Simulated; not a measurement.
# AlIr: from a guess to a relaxed structure

Aim: relax a trial structure of AlIr and see where it ends.

Method: DFT PBE, scalar-relativistic, plane waves, PAW.

**1. The system as given**

It takes space group Fm-3m (No. 225, cubic). The conventional cell has a = 4.589 Å, b = 4.589 Å, c = 4.589 Å, α = 90.00°, β = 90.00°, γ = 90.00°. Al (site symmetry m-3m) is surrounded by 6 Ir at 2.29 Å. Around Ir (site symmetry m-3m) lie 6 Al at 2.29 Å.

As a file:

```
CELL_PARAMETERS angstrom
0.00000 2.29429 2.29429
2.29429 0.00000 2.29429
2.29429 2.29429 0.00000
ATOMIC_POSITIONS crystal
Al 0.50000 0.50000 0.50000
Ir 0.00000 0.00000 0.00000
```

The cell is invented: species swapped into a database cell of WN (Fm-3m, No. 225), with Ir on the W sites and Al on the N sites. Its size is a rough estimate.

**2. Probe: one point on a coarse mesh**

Input file input.yaml:

```yaml
crystal:
  lattice:
    - [0.0, 2.2942913, 2.2942913]
    - [2.2942913, 0.0, 2.2942913]
    - [2.2942913, 2.2942913, 0.0]
  atoms:
    - { symbol: Al, position: [0.5, 0.5, 0.5] }
    - { symbol: Ir, position: [0.0, 0.0, 0.0] }
basis:
  ecutwfc: 420
kpoints:
  mp_grid: { grid: [6, 6, 6] }
hamiltonian:
  xc: pbe
scf:
  occupations: { method: gaussian, width: 0.1 }
  lower_state_search: "off"
output:
  forces: true
  stress: true
  eigenvalues: true
```

Run with:

```bash
$ dft run input.yaml --threads 1 --pin off --max-ram 2560MiB --backend cpu --events-out ev --progress --plain --runs-dir out
```

The program printed (excerpt; [...] marks lines left out):

```text
Warning: RAYON_NUM_THREADS=1 ignored (pool sized by the plan → 1); use --threads N
[...]
Pseudopotentials: kind: paw
Pseudopotential: Al, paw, valence charge 3, recommended cutoff 420 eV (normal), Al.paw
Pseudopotential: Ir, paw, valence charge 17, recommended cutoff 420 eV (normal), Ir.paw
Functional definition: PBE
[...]
Crystal: 2 atoms, lattice volume = 24.153 Å³
Basis set: ecut = 420 eV, 459 PW (Γ), exchange–correlation on 48×48×48 points (8 copies of the dense FFT grid, shifted against one another)
Bands: 14, of which v1, the nominal top of the filled ones, is band 10 counted from 1 (9 counted from 0)
Symmetry: 48 space group operations
Space group: Fm-3m (ITA 225), of the structure as read, at distance tolerance 2.9e-5 Å
[...]
SCF converged after 6 iterations
Free energy (F): -12471.231732 eV
[...]
E sigma→0 (E₀):  -12471.231732 eV
Entropy (-TS):   -0.000000 eV (-0.000 meV/atom)
Fermi energy:    20.613868 eV
[...]
--- Forces (eV/Å), atoms counted from 1 ---
  atom   1  Al     0.00000000    -0.00000000     0.00000000
  atom   2  Ir    -0.00000000     0.00000000     0.00000000
[...]
--- Stress (GPa, compression-positive) ---
       83.377108       0.000000      -0.000000
        0.000000      83.377108      -0.000000
        0.000000      -0.000000      83.377108
  P = ⅓ Tr σ = 83.3771 GPa (833.771 kbar)
--- Band table (eV; the first three rows and the last of 16) ---
  k-point 0: bands = ["-71.0635", "-28.1269", "-28.1269", "-28.1269", "8.3476", "16.4992", "16.4992", "16.4992", "17.0742", "17.0742", "27.9153", "27.9153", "27.9153", "30.0093"]
[...]
```

Wall time 2.3 s (1 thread of Intel Xeon at 2.50GHz (Skylake/Cascade Lake), shared host); peak memory 0.29 GiB.

From the probe: pressure 83.4 GPa, largest force 0.00 eV/Å, gap on this mesh 0.64 eV. A cheap, loose relaxation comes first.

(Continued in part 2 of 3.)
